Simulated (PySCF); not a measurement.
# CH₇BN₂: core binding energies at several levels of theory

How much do the core binding energies of CH₇BN₂ (`CB(N)N`) depend on the level of theory, and what does each level cost?

Computed with PySCF 2.14.0, with density-fitted response routines of our own, on a single molecule in the gas phase. Atoms are numbered from 0 throughout.

### Step 1. The molecule as given

11 atoms, charge 0, multiplicity 1; geometry from: GFN2-xTB. The atoms were then displaced at random by about 0.01 Å, so the start is not that level's minimum.

Bonds of the start (Å): C0–B1 1.59, B1–N2 1.39, B1–N3 1.41, C0–H4 1.07, C0–H5 1.06, C0–H6 1.11, N2–H7 1.04, N2–H8 1.01, N3–H9 1.03, N3–H10 0.97.

### Step 2. Optimising the geometry at PBE0-D3(BJ)/def2-SVP

Job settings and geometry (Å):

```
{"job": {"xc": "PBE0", "basis": "def2-SVP", "d3": "d3bj", "grid": 1, "shake": 0.01, "kind": "geom"}, "charge": 0, "multiplicity": 1}
C     -1.111200    -0.828850     0.082120
B      0.157280     0.116690    -0.022700
N      1.412370    -0.424820     0.229260
N      0.079160     1.481740    -0.360980
H     -1.339880    -1.083640     1.100600
H     -1.005420    -1.727100    -0.475760
H     -2.012780    -0.316670    -0.308430
H      2.300770     0.112580     0.196770
H      1.573440    -1.379120     0.502290
H     -0.835380     1.921170    -0.538330
H      0.819740     2.102180    -0.420490
```

Started as:

```
> OMP_NUM_THREADS=1 python probes_run.py task.json out
```

The driver reads the jobs from task.json and runs them one after another.

The log of the run:

```text
step   0  E = -176.42835077  max force = 0.062246
step   1  E = -176.43289428  max force = 0.012498
step   2  E = -176.43372726  max force = 0.005561
step   3  E = -176.43421455  max force = 0.002860
step   4  E = -176.43430538  max force = 0.001727
step   5  E = -176.43436958  max force = 0.001007
step   6  E = -176.43442091  max force = 0.000937
step   7  E = -176.43445711  max force = 0.000718
step   8  E = -176.43447565  max force = 0.000610
step   9  E = -176.43447912  max force = 0.000211
optimisation converged
```

Run time: 25 s. Hardware: 1 thread of Arm Neoverse V1, shared host; peak memory 0.39 GiB.

Step by step:

```tsv
step	energy from step 0 (eV)	largest force component (eV/Å)
0	0.0000	3.2008
1	-0.1236	0.6427
2	-0.1463	0.2860
3	-0.1596	0.1471
4	-0.1620	0.0888
5	-0.1638	0.0518
6	-0.1652	0.0482
7	-0.1662	0.0369
8	-0.1667	0.0314
9	-0.1668	0.0109
```

Distances of close pairs at the start and the end, largest changes first:

```tsv
bond	before (Å)	after (Å)	change (Å)
N3–H10	0.968	1.010	+0.042
C0–H5	1.063	1.102	+0.040
B1–N2	1.390	1.419	+0.029
N2–H7	1.039	1.010	-0.029
C0–H4	1.074	1.103	+0.029
N3–H9	1.030	1.009	-0.021
B1–N3	1.409	1.418	+0.009
C0–H6	1.108	1.101	-0.007
```

The end geometry stands in the next job.

```tsv
at the end point	value
point group (found at 0.08 Å tolerance)	C1
rotational constants (GHz, main isotopes)	8.676, 7.936, 4.255
dipole moment (D)	1.25
```

### Step 3. X-ray photoelectron lines: SCAN, X2C

Job settings and geometry (Å):

```
{"job": {"kind": "xps"}, "charge": 0, "multiplicity": 1}
C     -1.094112    -0.834129    -0.083525
B      0.168020     0.127628     0.000710
N      1.419571    -0.400042     0.411127
N      0.032264     1.502349    -0.317717
H     -1.416860    -1.137586     0.926759
H     -0.859753    -1.761229    -0.631962
H     -1.960416    -0.367775    -0.577658
H      2.265185     0.145016     0.500821
H      1.544297    -1.375134     0.637712
H     -0.845513     1.901557    -0.613699
H      0.785016     2.174275    -0.269107
```

Method: delta-SCF UKS SCAN, pcX-2 on the ionised atom, pcseg-1 elsewhere, spin-free X2C.

The log of the run:

```text
ground state, core basis on atom 0 (C), 122 functions
  cycle   1  E = -176.63378703  |g| = 6.81e-01
  cycle   2  E = -176.53749556  |g| = 9.21e-01
  cycle   3  E = -176.74365730  |g| = 3.60e-02
  cycle   4  E = -176.74378824  |g| = 2.74e-02
  cycle   5  E = -176.74396719  |g| = 5.10e-03
  cycle   6  E = -176.74397206  |g| = 1.04e-03
  cycle   7  E = -176.74397312  |g| = 3.92e-04
  E(ground) = -176.75396865 Eh
hole in C 1s of atom 0
  cycle   1  E = -165.54460467  |g| = 1.50e+00
  cycle   2  E = -165.09704161  |g| = 1.66e+00
  cycle   3  E = -166.06257085  |g| = 3.04e-01
  cycle   4  E = -166.09021720  |g| = 1.38e-01
  cycle   5  E = -166.09832306  |g| = 3.49e-02
  cycle   6  E = -166.09879571  |g| = 8.21e-03
  cycle   7  E = -166.09879455  |g| = 9.02e-03
  cycle   8  E = -166.09883404  |g| = 1.11e-03
  cycle   9  E = -166.09883515  |g| = 4.77e-04
  E(ion) = -166.10814031 Eh   <S^2> = 0.7662   hole on atom = 1.000   binding energy = 289.688 eV
ground state, core basis on atom 1 (B), 122 functions
  cycle   1  E = -176.74036978  |g| = 4.99e-02
  cycle   2  E = -176.74028633  |g| = 3.07e-02
  cycle   3  E = -176.74045003  |g| = 1.75e-02
  cycle   4  E = -176.74052763  |g| = 3.41e-03
  cycle   5  E = -176.74053020  |g| = 5.77e-04
  cycle   6  E = -176.74052985  |g| = 2.38e-04
  E(ground) = -176.75194371 Eh
hole in B 1s of atom 1
  cycle   1  E = -169.16163998  |g| = 1.18e+00
  cycle   2  E = -168.55740229  |g| = 1.53e+00
  cycle   3  E = -169.48402918  |g| = 3.93e-01
  cycle   4  E = -169.54323601  |g| = 1.84e-01
  cycle   5  E = -169.55814545  |g| = 3.24e-02
  cycle   6  E = -169.55862517  |g| = 1.11e-02
  cycle   7  E = -169.55868278  |g| = 1.01e-02
  cycle   8  E = -169.55873726  |g| = 5.56e-03
  cycle   9  E = -169.55875737  |g| = 3.16e-03
  cycle  10  E = -169.55877298  |g| = 1.22e-03
  cycle  11  E = -169.55877649  |g| = 2.96e-04
  E(ion) = -169.57139147 Eh   <S^2> = 0.7848   hole on atom = 1.000   binding energy = 195.393 eV
ground state, core basis on atom 2 (N), 122 functions
  cycle   1  E = -176.75829295  |g| = 7.27e-02
  cycle   2  E = -176.75824732  |g| = 2.00e-02
  cycle   3  E = -176.75814644  |g| = 2.99e-02
  cycle   4  E = -176.75832908  |g| = 1.42e-03
  cycle   5  E = -176.75832959  |g| = 2.52e-04
  E(ground) = -176.76647074 Eh
hole in N 1s of atom 2
  cycle   1  E = -161.20459880  |g| = 1.86e+00
  cycle   2  E = -160.75578373  |g| = 1.94e+00
  cycle   3  E = -161.84360870  |g| = 3.72e-01
  cycle   4  E = -161.86160311  |g| = 2.55e-01
  cycle   5  E = -161.89223150  |g| = 3.85e-02
  cycle   6  E = -161.89287513  |g| = 1.49e-02
  cycle   7  E = -161.89298998  |g| = 3.59e-03
  cycle   8  E = -161.89299783  |g| = 1.01e-03
  cycle   9  E = -161.89299893  |g| = 3.74e-04
  E(ion) = -161.90069518 Eh   <S^2> = 0.7639   hole on atom = 1.000   binding energy = 404.518 eV
```

Wall time 14 s (1 thread of Arm Neoverse V1, shared host); peak memory 0.41 GiB.

Binding energies by hole, beside the orbital energy of the ground state; the difference holds orbital relaxation and, for a density functional, its self-interaction error:

```tsv
hole	stands for	environment	ΔSCF (eV)	−ε (eV)	⟨S²⟩
C1s on C0	C0	methyl carbon bonded to B	289.69	272.4	0.766
B1s on B1	B1	boron bonded to C, 2 N	195.39	179.3	0.785
N1s on N2	N2, N3	nitrogen bonded to B, 2 H	404.52	385.1	0.764
```

Each hole run stands for the others of its class of like atoms.

### Step 4. X-ray photoelectron lines: B3LYP, X2C

Same as in step 3 but for these lines:

```diff
@@ -1,2 +1,2 @@
-{"job": {"kind": "xps"}, "charge": 0, "multiplicity": 1}
+{"job": {"kind": "xps", "xc": "B3LYP"}, "charge": 0, "multiplicity": 1}
 C     -1.094112    -0.834129    -0.083525
```

Method: delta-SCF UKS B3LYP, pcX-2 on the ionised atom, pcseg-1 elsewhere, spin-free X2C.

The log of the run:

```text
ground state, core basis on atom 0 (C), 122 functions
  cycle   1  E = -176.76174695  |g| = 5.99e-01
  cycle   2  E = -176.70904108  |g| = 7.69e-01
  cycle   3  E = -176.84720388  |g| = 3.69e-02
  cycle   4  E = -176.84736661  |g| = 2.59e-02
  cycle   5  E = -176.84752308  |g| = 2.76e-03
  cycle   6  E = -176.84752459  |g| = 7.72e-04
  cycle   7  E = -176.84752518  |g| = 1.96e-04
  E(ground) = -176.84739375 Eh
hole in C 1s of atom 0
  cycle   1  E = -165.65164188  |g| = 1.51e+00
  cycle   2  E = -165.29916539  |g| = 1.61e+00
  cycle   3  E = -166.17351523  |g| = 2.48e-01
  cycle   4  E = -166.19418529  |g| = 9.57e-02
  cycle   5  E = -166.19793407  |g| = 1.89e-02
  cycle   6  E = -166.19809237  |g| = 3.13e-03
  cycle   7  E = -166.19809666  |g| = 2.77e-03
  cycle   8  E = -166.19810065  |g| = 6.67e-04
  cycle   9  E = -166.19810078  |g| = 1.45e-04
  E(ion) = -166.19804408 Eh   <S^2> = 0.7593   hole on atom = 1.000   binding energy = 289.784 eV
ground state, core basis on atom 1 (B), 122 functions
  cycle   1  E = -176.84610200  |g| = 3.28e-02
  cycle   2  E = -176.84612215  |g| = 8.50e-03
  cycle   3  E = -176.84612537  |g| = 7.86e-03
  cycle   4  E = -176.84613829  |g| = 1.43e-03
  cycle   5  E = -176.84613933  |g| = 2.53e-04
  E(ground) = -176.84619790 Eh
hole in B 1s of atom 1
  cycle   1  E = -169.25136606  |g| = 1.18e+00
  cycle   2  E = -168.83103771  |g| = 1.40e+00
  cycle   3  E = -169.59776435  |g| = 3.50e-01
  cycle   4  E = -169.64290974  |g| = 1.61e-01
  cycle   5  E = -169.65357546  |g| = 2.14e-02
  cycle   6  E = -169.65379540  |g| = 6.11e-03
  cycle   7  E = -169.65381477  |g| = 2.61e-03
  cycle   8  E = -169.65381905  |g| = 1.65e-03
  cycle   9  E = -169.65382081  |g| = 6.32e-04
  cycle  10  E = -169.65382177  |g| = 8.34e-05
  E(ion) = -169.65388114 Eh   <S^2> = 0.7610   hole on atom = 1.000   binding energy = 195.713 eV
ground state, core basis on atom 2 (N), 122 functions
  cycle   1  E = -176.86047691  |g| = 5.28e-02
  cycle   2  E = -176.86046886  |g| = 1.68e-02
  cycle   3  E = -176.86045998  |g| = 1.85e-02
  cycle   4  E = -176.86053110  |g| = 2.51e-03
  cycle   5  E = -176.86053277  |g| = 1.80e-04
  E(ground) = -176.86057944 Eh
hole in N 1s of atom 2
  cycle   1  E = -161.31561244  |g| = 1.87e+00
  cycle   2  E = -160.96356109  |g| = 1.90e+00
  cycle   3  E = -161.96621881  |g| = 2.96e-01
  cycle   4  E = -161.98296529  |g| = 1.77e-01
  cycle   5  E = -161.99661967  |g| = 2.38e-02
  cycle   6  E = -161.99684039  |g| = 7.05e-03
  cycle   7  E = -161.99686544  |g| = 1.75e-03
  cycle   8  E = -161.99686712  |g| = 4.36e-04
  E(ion) = -161.99695911 Eh   <S^2> = 0.7578   hole on atom = 1.000   binding energy = 404.460 eV
```

Wall time 13 s (1 thread of Arm Neoverse V1, shared host); peak memory 0.46 GiB.

The holes in one table. −ε is the ground-state orbital energy:

```tsv
hole	stands for	environment	ΔSCF (eV)	−ε (eV)	⟨S²⟩
C1s on C0	C0	methyl carbon bonded to B	289.78	275.7	0.759
B1s on B1	B1	boron bonded to C, 2 N	195.71	182.9	0.761
N1s on N2	N2, N3	nitrogen bonded to B, 2 H	404.46	388.9	0.758
```

Each hole run stands for the others of its class of like atoms.

### Step 5. Core-electron binding energies: PBE0, X2C

Same as in step 4 but for these lines:

```diff
@@ -1,2 +1,2 @@
-{"job": {"kind": "xps", "xc": "B3LYP"}, "charge": 0, "multiplicity": 1}
+{"job": {"kind": "xps", "xc": "PBE0"}, "charge": 0, "multiplicity": 1}
 C     -1.094112    -0.834129    -0.083525
```

Method: delta-SCF UKS PBE0, pcX-2 on the ionised atom, pcseg-1 elsewhere, spin-free X2C.

The log of the run:

```text
ground state, core basis on atom 0 (C), 122 functions
  cycle   1  E = -176.55279914  |g| = 5.28e-01
  cycle   2  E = -176.53271090  |g| = 6.13e-01
  cycle   3  E = -176.62037757  |g| = 2.98e-02
  cycle   4  E = -176.62048621  |g| = 2.09e-02
  cycle   5  E = -176.62058867  |g| = 2.27e-03
  cycle   6  E = -176.62058976  |g| = 6.63e-04
  cycle   7  E = -176.62058906  |g| = 1.41e-04
  E(ground) = -176.62049942 Eh
hole in C 1s of atom 0
  cycle   1  E = -165.44559081  |g| = 1.51e+00
  cycle   2  E = -165.21174541  |g| = 1.49e+00
  cycle   3  E = -165.96953756  |g| = 2.34e-01
  cycle   4  E = -165.98873902  |g| = 8.08e-02
  cycle   5  E = -165.99142187  |g| = 1.60e-02
  cycle   6  E = -165.99154024  |g| = 2.73e-03
  cycle   7  E = -165.99154638  |g| = 2.28e-03
  cycle   8  E = -165.99154928  |g| = 8.02e-04
  cycle   9  E = -165.99155021  |g| = 1.34e-04
  E(ion) = -165.99152852 Eh   <S^2> = 0.7622   hole on atom = 1.000   binding energy = 289.229 eV
ground state, core basis on atom 1 (B), 122 functions
  cycle   1  E = -176.61872104  |g| = 4.55e-02
  cycle   2  E = -176.61874124  |g| = 9.50e-03
  cycle   3  E = -176.61874756  |g| = 8.06e-03
  cycle   4  E = -176.61876326  |g| = 9.14e-04
  cycle   5  E = -176.61876327  |g| = 1.82e-04
  E(ground) = -176.61883734 Eh
hole in B 1s of atom 1
  cycle   1  E = -169.05098921  |g| = 1.18e+00
  cycle   2  E = -168.73878735  |g| = 1.30e+00
  cycle   3  E = -169.40173086  |g| = 3.29e-01
  cycle   4  E = -169.44374487  |g| = 1.36e-01
  cycle   5  E = -169.45136482  |g| = 1.83e-02
  cycle   6  E = -169.45153588  |g| = 5.25e-03
  cycle   7  E = -169.45155305  |g| = 2.54e-03
  cycle   8  E = -169.45155918  |g| = 1.61e-03
  cycle   9  E = -169.45156154  |g| = 7.80e-04
  cycle  10  E = -169.45156271  |g| = 8.56e-05
  E(ion) = -169.45164777 Eh   <S^2> = 0.7673   hole on atom = 1.000   binding energy = 195.029 eV
ground state, core basis on atom 2 (N), 122 functions
  cycle   1  E = -176.63366608  |g| = 7.21e-02
  cycle   2  E = -176.63366355  |g| = 1.37e-02
  cycle   3  E = -176.63363650  |g| = 1.79e-02
  cycle   4  E = -176.63370354  |g| = 1.27e-03
  cycle   5  E = -176.63370417  |g| = 1.05e-04
  E(ground) = -176.63374303 Eh
hole in N 1s of atom 2
  cycle   1  E = -161.10529346  |g| = 1.87e+00
  cycle   2  E = -160.87445045  |g| = 1.78e+00
  cycle   3  E = -161.76215789  |g| = 2.73e-01
  cycle   4  E = -161.77887792  |g| = 1.46e-01
  cycle   5  E = -161.78805698  |g| = 2.01e-02
  cycle   6  E = -161.78821965  |g| = 5.71e-03
  cycle   7  E = -161.78823647  |g| = 1.74e-03
  cycle   8  E = -161.78823903  |g| = 4.57e-04
  E(ion) = -161.78830756 Eh   <S^2> = 0.7596   hole on atom = 1.000   binding energy = 403.965 eV
```

It took 12 s on 1 thread of Arm Neoverse V1, shared host; peak memory 0.46 GiB.

Binding energies by hole, beside the orbital energy of the ground state; the difference holds orbital relaxation and, for a density functional, its self-interaction error:

```tsv
hole	stands for	environment	ΔSCF (eV)	−ε (eV)	⟨S²⟩
C1s on C0	C0	methyl carbon bonded to B	289.23	277.1	0.762
B1s on B1	B1	boron bonded to C, 2 N	195.03	183.8	0.767
N1s on N2	N2, N3	nitrogen bonded to B, 2 H	403.96	390.7	0.760
```

Each hole run stands for the others of its class of like atoms.

### Step 6. Core-electron binding energies: PBE, X2C

Same as in step 5 but for these lines:

```diff
@@ -1,2 +1,2 @@
-{"job": {"kind": "xps", "xc": "PBE0"}, "charge": 0, "multiplicity": 1}
+{"job": {"kind": "xps", "xc": "PBE"}, "charge": 0, "multiplicity": 1}
 C     -1.094112    -0.834129    -0.083525
```

Level: delta-SCF UKS PBE, pcX-2 on the ionised atom, pcseg-1 elsewhere, spin-free X2C.

The log of the run:

```text
ground state, core basis on atom 0 (C), 122 functions
  cycle   1  E = -176.47722603  |g| = 6.99e-01
  cycle   2  E = -176.28823039  |g| = 1.12e+00
  cycle   3  E = -176.59699988  |g| = 5.00e-02
  cycle   4  E = -176.59721014  |g| = 4.08e-02
  cycle   5  E = -176.59760604  |g| = 4.97e-03
  cycle   6  E = -176.59761215  |g| = 1.48e-03
  cycle   7  E = -176.59761256  |g| = 6.86e-04
  cycle   8  E = -176.59761270  |g| = 3.04e-04
  E(ground) = -176.59747523 Eh
hole in C 1s of atom 0
  cycle   1  E = -165.43451297  |g| = 1.52e+00
  cycle   2  E = -164.69442852  |g| = 1.89e+00
  cycle   3  E = -165.93232984  |g| = 3.45e-01
  cycle   4  E = -165.96122207  |g| = 2.20e-01
  cycle   5  E = -165.98179915  |g| = 3.94e-02
  cycle   6  E = -165.98235290  |g| = 1.83e-02
  cycle   7  E = -165.98250126  |g| = 3.76e-03
  cycle   8  E = -165.98250806  |g| = 5.20e-04
  cycle   9  E = -165.98250858  |g| = 1.96e-04
  E(ion) = -165.98246894 Eh   <S^2> = 0.7600   hole on atom = 1.000   binding energy = 288.849 eV
ground state, core basis on atom 1 (B), 122 functions
  cycle   1  E = -176.59588726  |g| = 5.58e-02
  cycle   2  E = -176.59589146  |g| = 1.02e-02
  cycle   3  E = -176.59587528  |g| = 1.30e-02
  cycle   4  E = -176.59591517  |g| = 2.30e-03
  cycle   5  E = -176.59591543  |g| = 5.74e-04
  cycle   6  E = -176.59591586  |g| = 1.58e-04
  E(ground) = -176.59600698 Eh
hole in B 1s of atom 1
  cycle   1  E = -169.04120740  |g| = 1.19e+00
  cycle   2  E = -168.20739509  |g| = 1.70e+00
  cycle   3  E = -169.35397460  |g| = 4.44e-01
  cycle   4  E = -169.42018205  |g| = 2.52e-01
  cycle   5  E = -169.44671381  |g| = 4.30e-02
  cycle   6  E = -169.44759194  |g| = 1.16e-02
  cycle   7  E = -169.44765574  |g| = 3.88e-03
  cycle   8  E = -169.44765842  |g| = 3.26e-03
  cycle   9  E = -169.44766407  |g| = 6.48e-04
  cycle  10  E = -169.44766368  |g| = 1.02e-04
  E(ion) = -169.44777048 Eh   <S^2> = 0.7654   hole on atom = 1.000   binding energy = 194.513 eV
ground state, core basis on atom 2 (N), 122 functions
  cycle   1  E = -176.61049377  |g| = 9.07e-02
  cycle   2  E = -176.61039057  |g| = 2.75e-02
  cycle   3  E = -176.61013222  |g| = 4.41e-02
  cycle   4  E = -176.61055915  |g| = 5.59e-03
  cycle   5  E = -176.61056760  |g| = 3.41e-04
  E(ground) = -176.61062580 Eh
hole in N 1s of atom 2
  cycle   1  E = -161.09299236  |g| = 1.88e+00
  cycle   2  E = -160.34364375  |g| = 2.18e+00
  cycle   3  E = -161.70279181  |g| = 4.35e-01
  cycle   4  E = -161.70429003  |g| = 3.94e-01
  cycle   5  E = -161.77608199  |g| = 5.35e-02
  cycle   6  E = -161.77719494  |g| = 2.14e-02
  cycle   7  E = -161.77742633  |g| = 3.38e-03
  cycle   8  E = -161.77743099  |g| = 5.05e-04
  cycle   9  E = -161.77743171  |g| = 2.16e-04
  E(ion) = -161.77753338 Eh   <S^2> = 0.7578   hole on atom = 1.000   binding energy = 403.629 eV
```

Wall time 8.4 s (1 thread of Arm Neoverse V1, shared host); peak memory 0.46 GiB.

Binding energies by hole, beside the orbital energy of the ground state; the difference holds orbital relaxation and, for a density functional, its self-interaction error:

```tsv
hole	stands for	environment	ΔSCF (eV)	−ε (eV)	⟨S²⟩
C1s on C0	C0	methyl carbon bonded to B	288.85	267.9	0.760
B1s on B1	B1	boron bonded to C, 2 N	194.51	176.2	0.765
N1s on N2	N2, N3	nitrogen bonded to B, 2 H	403.63	379.8	0.758
```

Each hole run stands for the others of its class of like atoms.

### Step 7. X-ray photoelectron lines: HF, X2C

Same as in step 6 but for these lines:

```diff
@@ -1,2 +1,2 @@
-{"job": {"kind": "xps", "xc": "PBE"}, "charge": 0, "multiplicity": 1}
+{"job": {"kind": "xps", "xc": "HF"}, "charge": 0, "multiplicity": 1}
 C     -1.094112    -0.834129    -0.083525
```

With the program's defaults for keys left out, this is: delta-SCF UKS HF, pcX-2 on the ionised atom, pcseg-1 elsewhere, spin-free X2C.

The log of the run:

```text
ground state, core basis on atom 0 (C), 122 functions
  cycle   1  E = -175.63775983  |g| = 3.60e-01
  cycle   2  E = -175.67810022  |g| = 1.05e-01
  cycle   3  E = -175.68138318  |g| = 4.45e-02
  cycle   4  E = -175.68191672  |g| = 5.76e-03
  cycle   5  E = -175.68192898  |g| = 1.69e-03
  cycle   6  E = -175.68193017  |g| = 3.41e-04
  E(ground) = -175.68193017 Eh
hole in C 1s of atom 0
  cycle   1  E = -164.49657174  |g| = 1.49e+00
  cycle   2  E = -164.86729352  |g| = 7.20e-01
  cycle   3  E = -165.03562472  |g| = 9.49e-02
  cycle   4  E = -165.03925736  |g| = 2.09e-02
  cycle   5  E = -165.03971562  |g| = 1.40e-02
  cycle   6  E = -165.04006983  |g| = 6.79e-03
  cycle   7  E = -165.04018624  |g| = 1.56e-03
  cycle   8  E = -165.04019136  |g| = 4.07e-04
  E(ion) = -165.04019136 Eh   <S^2> = 0.7824   hole on atom = 1.000   binding energy = 289.576 eV
ground state, core basis on atom 1 (B), 122 functions
  cycle   1  E = -175.67997284  |g| = 2.58e-02
  cycle   2  E = -175.68007913  |g| = 4.39e-03
  cycle   3  E = -175.68008449  |g| = 1.28e-03
  cycle   4  E = -175.68008503  |g| = 2.82e-04
  E(ground) = -175.68008503 Eh
hole in B 1s of atom 1
  cycle   1  E = -168.10180078  |g| = 1.16e+00
  cycle   2  E = -168.38155484  |g| = 5.00e-01
  cycle   3  E = -168.48162519  |g| = 1.20e-01
  cycle   4  E = -168.48787169  |g| = 2.57e-02
  cycle   5  E = -168.48834335  |g| = 1.21e-02
  cycle   6  E = -168.48860087  |g| = 6.89e-03
  cycle   7  E = -168.48875241  |g| = 3.27e-03
  cycle   8  E = -168.48879207  |g| = 1.73e-03
  cycle   9  E = -168.48880276  |g| = 8.25e-04
  cycle  10  E = -168.48880518  |g| = 3.45e-04
  E(ion) = -168.48880518 Eh   <S^2> = 0.7808   hole on atom = 1.000   binding energy = 195.685 eV
ground state, core basis on atom 2 (N), 122 functions
  cycle   1  E = -175.69532747  |g| = 2.83e-02
  cycle   2  E = -175.69539635  |g| = 3.79e-03
  cycle   3  E = -175.69540037  |g| = 1.83e-03
  cycle   4  E = -175.69540117  |g| = 4.39e-04
  E(ground) = -175.69540117 Eh
hole in N 1s of atom 2
  cycle   1  E = -160.16274545  |g| = 1.84e+00
  cycle   2  E = -160.60078647  |g| = 9.61e-01
  cycle   3  E = -160.83874083  |g| = 1.01e-01
  cycle   4  E = -160.84224197  |g| = 2.27e-02
  cycle   5  E = -160.84266479  |g| = 1.37e-02
  cycle   6  E = -160.84289883  |g| = 5.57e-03
  cycle   7  E = -160.84294799  |g| = 1.70e-03
  cycle   8  E = -160.84295205  |g| = 5.84e-04
  cycle   9  E = -160.84295245  |g| = 1.79e-04
  E(ion) = -160.84295245 Eh   <S^2> = 0.7737   hole on atom = 1.000   binding energy = 404.156 eV
```

It took 5.4 s on 1 thread of Arm Neoverse V1, shared host; peak memory 0.46 GiB.

Binding energies by hole, beside the orbital energy of the ground state; the difference holds orbital relaxation and, for a density functional, its self-interaction error:

```tsv
hole	stands for	environment	ΔSCF (eV)	−ε (eV)	⟨S²⟩
C1s on C0	C0	methyl carbon bonded to B	289.58	304.4	0.782
B1s on B1	B1	boron bonded to C, 2 N	195.68	206.2	0.781
N1s on N2	N2, N3	nitrogen bonded to B, 2 H	404.16	422.7	0.774
```

Each hole run stands for the others of its class of like atoms.

(Part 1 of 2 ends here.)
